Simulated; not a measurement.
C2H5GeO, SMILES C=[C][O][GeH3]: an atomisation energy, run with the DFT code, driven from Python.

`run_tae.py`:
```python
# -*- coding: utf-8 -*-
"""Energy to split C2H5GeO into its atoms."""

from collections import Counter

import dft as az


def energy_of(molecule, charge=0, unpaired=0):
    calc = (
        molecule.calculation()
        .basis(gaussian="6-31G*")
        .functional("r2scan")
    )
    if charge:
        calc = calc.charge(charge)
    if unpaired:
        calc = calc.spin("collinear", total=unpaired)
    report = calc.run(threads=1, pin="off").report
    if report["published_state_doubts"]:
        print("  doubts:", report["published_state_doubts"])
    return report["free_energy_ev"]


def main():
    geometry_ang = [
        ("C", (2.0227, 0.895, 0.2724)),
        ("C", (0.7873, 0.6617, -0.146)),
        ("O", (0.0636, -0.4099, 0.361)),
        ("Ge", (-1.6228, -0.7177, -0.2189)),
        ("H", (2.4841, 0.255, 1.0136)),
        ("H", (2.5766, 1.7323, -0.1293)),
        ("H", (-2.5093, 0.5148, 0.0939)),
        ("H", (-1.6053, -0.9672, -1.7487)),
        ("H", (-2.1968, -1.964, 0.502)),
    ]
    mol = az.Crystal.molecule()
    for symbol, xyz in geometry_ang:
        mol = mol.atom(symbol, xyz)

    # Hund ground states
    unpaired = {"C": 2, "O": 2, "Ge": 2, "H": 1}
    counts = Counter(site.symbol for site in mol.cartesian_sites)
    atom_energy = {s: energy_of(az.Crystal.molecule().atom(s, (0, 0, 0)), 0, unpaired[s]) for s in counts}
    whole = energy_of(mol, 0, 1)
    for s, e in atom_energy.items():
        print(f"{s:2s} x{counts[s]}  {e:14.5f} eV")
    print(f"C2H5GeO: {whole:.5f} eV")
    split = sum(counts[s] * e for s, e in atom_energy.items()) - whole
    print(f"atomisation energy (no zero-point term): {split:.3f} eV, {split / sum(counts.values()):.3f} eV an atom")


if __name__ == "__main__":
    main()
```

What does it cost to take this molecule apart into atoms?

31.878 eV from the electronic energies, without the zero-point term.

What the script printed:

```console
$ python run_tae.py
C  x2     -1029.12978 eV
O  x1     -2041.49220 eV
Ge x1    -56507.83990 eV
H  x5       -13.55744 eV
C2H5GeO: -60707.25707 eV
atomisation energy (no zero-point term): 31.878 eV, 3.542 eV an atom
```

What to keep in mind:
- Total energies depend on the basis set; only differences at equal settings carry meaning.
- The geometry is a force-field or estimated start, not a minimum of this method, and the basis set is short of its limit. All parts are taken at fixed geometry, without zero-point energy.
- The species is open-shell (spin multiplicity 2).
- Finished in 17 s on 1 thread of Arm Neoverse V1, with other jobs on the host, peak memory 0.25 GiB.

(A comment or docstring line of the script was reworded after the run, the code is as it ran; lines on the test bed's own set-up are left out of the output.)
